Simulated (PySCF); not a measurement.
# C₆H₁₃P: runs on many settings

Which settings matter for C₆H₁₃P (`C1CCCPCC1`), and how do bad ones show?

Programs: PySCF 2.14.0, with density-fitted response routines of our own. Each step states its level of theory. These are calculated values for one molecule in the gas phase, unless marked as measured. Atoms count from 0, in the outputs and in this text.

### Step 1. Starting geometry

20 atoms, charge 0, multiplicity 1; geometry from: GFN2-xTB.

Bonds of the start (Å): C0–C1 1.53, C1–C2 1.53, C2–C3 1.53, C3–P4 1.86, P4–C5 1.87, C5–C6 1.53, C6–C0 1.53, C0–H7 1.09, C0–H8 1.09, C1–H9 1.09, C1–H10 1.09, C2–H11 1.09, C2–H12 1.09, C3–H13 1.09, C3–H14 1.09, P4–H15 1.41, C5–H16 1.09, C5–H17 1.09, C6–H18 1.09, C6–H19 1.09.

### Step 2. NMR shieldings: PBE0/pcSseg-1

Job settings and geometry (Å):

```
{"job": {"kind": "nmr", "xc": "PBE0", "basis": "pcSseg-1"}, "charge": 0, "multiplicity": 1}
C     -0.724302    -1.128400    -0.653312
C      0.263060    -1.420370     0.483688
C      1.633227    -0.761672     0.328122
C      1.555619     0.751561     0.125379
P      0.170149     1.525475     1.103958
C     -1.176726     1.349860    -0.174706
C     -1.754220    -0.057078    -0.288913
H     -1.270529    -2.043405    -0.893891
H     -0.184498    -0.828677    -1.553617
H     -0.174850    -1.078292     1.427122
H      0.415322    -2.498663     0.570829
H      2.208844    -0.973901     1.231888
H      2.166895    -1.210961    -0.514014
H      2.491124     1.215663     0.448112
H      1.409838     0.996036    -0.930683
H      0.492006     2.835470     0.708864
H     -1.974531     2.038656     0.120206
H     -0.788752     1.676279    -1.144899
H     -2.536155    -0.044968    -1.054591
H     -2.226670    -0.331933     0.657423
```

Method: GIAO PBE0/pcSseg-1 NMR shielding, non-relativistic, gas phase.

On the command line:

```
$ OMP_NUM_THREADS=1 python probes_run.py task.json out
```

The driver reads the jobs from task.json and runs them one after another.

Standard output:

```text
coarse grid: 16200 points
cycle   1  E = -577.2537156911  dE =  6.506e-01  |g| = 4.168e-01  |ddm| = 3.902e+00
cycle   2  E = -577.2309942483  dE =  2.272e-02  |g| = 5.200e-01  |ddm| = 8.730e-01
cycle   3  E = -577.3014545599  dE = -7.046e-02  |g| = 5.004e-02  |ddm| = 5.392e-01
cycle   4  E = -577.3020612602  dE = -6.067e-04  |g| = 1.133e-02  |ddm| = 8.834e-02
cycle   5  E = -577.3020934043  dE = -3.214e-05  |g| = 3.745e-03  |ddm| = 1.924e-02
cycle   6  E = -577.3020966199  dE = -3.216e-06  |g| = 1.041e-03  |ddm| = 4.013e-03
final grid: 149016 points
cycle   7  E = -577.3484798529  dE = -7.967e-05  |g| = 1.000e-02  |ddm| = 4.190e-02
cycle   8  E = -577.3484645053  dE =  1.535e-05  |g| = 1.268e-02  |ddm| = 2.019e-02
cycle   9  E = -577.3485057587  dE = -4.125e-05  |g| = 1.006e-03  |ddm| = 1.247e-02
cycle  10  E = -577.3485060226  dE = -2.639e-07  |g| = 1.800e-04  |ddm| = 1.667e-03
cycle  11  E = -577.3485060296  dE = -6.967e-09  |g| = 8.184e-05  |ddm| = 2.836e-04
cycle  12  E = -577.3485060312  dE = -1.695e-09  |g| = 1.142e-05  |ddm| = 9.933e-05
cycle  13  E = -577.3485060313  dE = -2.728e-11  |g| = 3.426e-06  |ddm| = 1.552e-05
converged SCF energy = -577.3485060313

GIAO shielding tensors (ppm)
atom      isotropic    diamagn.    paramagn.     s11        s22        s33       span
  0 C      157.524     246.925     -89.400    146.938    159.019    166.616     19.678
  1 C      156.170     248.445     -92.275    145.913    152.424    170.172     24.259
  2 C      157.822     244.470     -86.647    150.304    158.302    164.861     14.557
  3 C      159.067     251.684     -92.616    148.712    154.331    174.159     25.448
  4 P      427.115     964.968    -537.853    366.476    424.611    490.257    123.781
  5 C      154.461     250.545     -96.084    148.841    154.848    159.693     10.852
  6 C      152.929     245.614     -92.685    145.368    154.688    158.733     13.365
  7 H       29.846      30.273      -0.428     23.691     28.645     37.201     13.510
  8 H       30.717      31.655      -0.938     27.891     29.210     35.051      7.160
  9 H       29.983      30.726      -0.743     27.685     29.320     32.943      5.258
 10 H       29.834      30.169      -0.335     23.922     28.614     36.965     13.043
 11 H       29.970      29.469       0.502     24.713     28.085     37.113     12.400
 12 H       29.977      29.740       0.237     25.063     27.922     36.944     11.881
 13 H       29.714      29.929      -0.214     24.159     28.115     36.869     12.710
 14 H       29.724      32.026      -2.302     26.160     28.226     34.786      8.626
 15 H       28.398      29.758      -1.360     23.214     26.622     35.358     12.143
 16 H       29.739      29.625       0.114     24.448     27.918     36.851     12.403
 17 H       30.003      31.387      -1.383     25.125     28.851     36.034     10.909
 18 H       29.598      29.337       0.261     23.968     27.965     36.860     12.892
 19 H       30.378      30.038       0.339     26.384     28.443     36.306      9.923
```

Run time: 34 s. Hardware: 1 thread of Arm Neoverse V1, shared host; peak memory 0.91 GiB.

Shifts follow as δ = σ(reference) − σ, with reference shieldings (ppm) from runs at the same level and on the same kind of geometry: ¹H TMS 31.72, ¹³C TMS 186.9, ³¹P H3PO4 318.4. The references are single molecules in the gas phase, so shifts against H2O, NH3, PH3, H3PO4 or CFCl3 are not on the usual liquid scales and can be off by tens of ppm. Atoms listed in one row are averaged.

| atoms | environment | σ (ppm) | δ (ppm) | δ scaled to CDCl3 |
| --- | --- | --- | --- | --- |
| C2, C6 | sp3 CH2 in a ring | 155.4 | 31.5 | 28.9 |
| C3, C5 | sp3 CH2 bonded to P | 156.8 | 30.2 | 27.5 |
| C0, C1 | sp3 CH2 in a ring | 156.8 | 30.1 | 27.4 |
| H15 | hydrogen on a phosphorus bonded to 2 C, in a 7-membered ring | 28.40 | 3.32 | – |
| H13, H14, H16, H17 | hydrogen on an sp3 CH2 bonded to P | 29.80 | 1.92 | 1.92 |
| H11, H12, H18, H19 | hydrogen on an sp3 CH2 in a ring | 29.98 | 1.74 | 1.74 |
| H7, H8, H9, H10 | hydrogen on an sp3 CH2 in a ring | 30.09 | 1.62 | 1.63 |
| P4 | phosphorus bonded to 2 C, H, in a 7-membered ring | 427.1 | -108.7 | – |

The scaled column applies a straight-line fit of computed shieldings to shifts measured in CDCl3 (root-mean-square error 0.16 ppm for H, 1.9 ppm for C).

The run also stored atomic charges by several schemes (e):

| atoms | Mulliken | IAO | Hirshfeld | ESP fit |
| --- | --- | --- | --- | --- |
| C0, C1 | -0.25 | -0.26 | -0.07 | 0.02 |
| C2, C6 | -0.20 | -0.25 | -0.07 | -0.16 |
| C3, C5 | -0.45 | -0.43 | -0.11 | -0.03 |
| P4 | 0.21 | 0.31 | 0.11 | -0.29 |

Mayer bond orders: C0–C1 0.99, C1–C2 1.05, C2–C3 1.01, C3–P4 0.98, P4–C5 0.98, C5–C6 1.03, C6–C0 1.04.

Ring of atoms C0, C1, C2, C3, P4, C5, C6: NICS(0) -3.7, NICS(1) -3.3, NICS(1)zz 2.9 ppm (means of both faces). The ring holds saturated atoms, so no π current runs round it: these values come from its σ bonds, any local π bonds and neighbouring rings, and say nothing of aromaticity.

### Step 3. Ultraviolet spectrum: PBE0/def2-SVPD

The job, as its differences from that of step 2:

```diff
@@ -1,2 +1,2 @@
-{"job": {"kind": "nmr", "xc": "PBE0", "basis": "pcSseg-1"}, "charge": 0, "multiplicity": 1}
+{"job": {"kind": "uv", "xc": "PBE0", "basis": "def2-SVPD", "nstates": 6, "ntriplets": 2}, "charge": 0, "multiplicity": 1}
 C     -0.724302    -1.128400    -0.653312
```

Method: TDDFT PBE0/def2-SVPD, vertical, gas phase, core orbitals frozen in the response.

Standard output:

```text
coarse grid: 16200 points
cycle   1  E = -577.0163788559  dE =  5.875e-01  |g| = 3.988e-01  |ddm| = 6.495e+00
cycle   2  E = -576.9925657519  dE =  2.381e-02  |g| = 5.103e-01  |ddm| = 1.357e+00
cycle   3  E = -577.0619563926  dE = -6.939e-02  |g| = 5.061e-02  |ddm| = 7.131e-01
cycle   4  E = -577.0626272871  dE = -6.709e-04  |g| = 1.325e-02  |ddm| = 1.949e-01
cycle   5  E = -577.0626775206  dE = -5.023e-05  |g| = 3.328e-03  |ddm| = 5.051e-02
cycle   6  E = -577.0626802788  dE = -2.758e-06  |g| = 9.061e-04  |ddm| = 7.924e-03
final grid: 149016 points
cycle   7  E = -577.1388193814  dE = -9.910e-05  |g| = 9.583e-03  |ddm| = 2.564e-01
cycle   8  E = -577.1388073981  dE =  1.198e-05  |g| = 1.172e-02  |ddm| = 3.808e-02
cycle   9  E = -577.1388435487  dE = -3.615e-05  |g| = 1.257e-03  |ddm| = 1.625e-02
cycle  10  E = -577.1388439919  dE = -4.432e-07  |g| = 2.015e-04  |ddm| = 4.327e-03
cycle  11  E = -577.1388440019  dE = -9.972e-09  |g| = 8.662e-05  |ddm| = 8.470e-04
cycle  12  E = -577.1388440040  dE = -2.174e-09  |g| = 1.099e-05  |ddm| = 2.419e-04
cycle  13  E = -577.1388440041  dE = -2.956e-11  |g| = 3.453e-06  |ddm| = 3.198e-05
converged SCF energy = -577.1388440041

Static polarisability (au): isotropic 93.761, principal 81.723 99.582 99.977

Singlet excitations
state   eV       nm        f      main configurations
  1   6.1736    200.8   0.02144   H->L 0.95
  2   6.4194    193.1   0.07556   H->L+1 0.95
  3   6.8997    179.7   0.07636   H->L+2 0.87
  4   7.0300    176.4   0.03618   H->L+3 0.91
  5   7.2018    172.2   0.03021   H->L+4 0.69, H->L+5 0.14
  6   7.2669    170.6   0.03091   H->L+5 0.65, H->L+4 0.20

Triplet excitations (Tamm-Dancoff, eV): 5.2971 5.3900
```

It took 57 s on 1 thread of Arm Neoverse V1, shared host; peak memory 1.1 GiB.

The orbitals next to the gap, with their largest atomic shares:

| orbital | eV | atoms |
| --- | --- | --- |
| HOMO−3 | -9.03 | C2 18 %, C1 14 %, C3 12 % |
| HOMO−2 | -8.68 | P4 12 %, C6 12 %, C2 12 % |
| HOMO−1 | -8.48 | C5 17 %, P4 16 %, C3 16 % |
| HOMO | -6.64 | P4 60 %, C3 11 %, C5 10 % |
| LUMO | 0.58 | H15 12 %, P4 11 %, C5 8 % |
| LUMO+1 | 0.86 | P4 23 %, C3 11 %, C5 11 % |
| LUMO+2 | 1.23 | H7 10 %, C1 9 %, H10 9 % |

With each of the 6 states as a Gaussian band of 0.4 eV half-width at 1/e, the curve within the window shown has maxima at 178 nm (ε 6,500) L/(mol cm). Beyond the last state computed it falls off for lack of states. The curve at chosen wavelengths:

(nm, ε (L/mol/cm)): (164, 1679), (166, 2534), (169, 4003), (171, 4945), (173, 5719), (176, 6398), (178, 6503), (180, 6379), (183, 5952), (185, 5628), (187, 5335), (190, 4967), (192, 4734), (194, 4470), (196, 4149), (199, 3551), (201, 3092), (203, 2616), (206, 1928), (208, 1518), (210, 1164), (213, 745), (215, 536), (217, 378), (220, 214), (222, 143)

Further results of this job:

| property | computed |
| --- | --- |
| dipole moment (D) | 1.36 |
| polarisability (Å³) | 13.89 |
| HOMO–LUMO gap (eV) | 7.22 |
| −ε(HOMO) (eV) | 6.64 |

(Continued in part 2 of 2.)
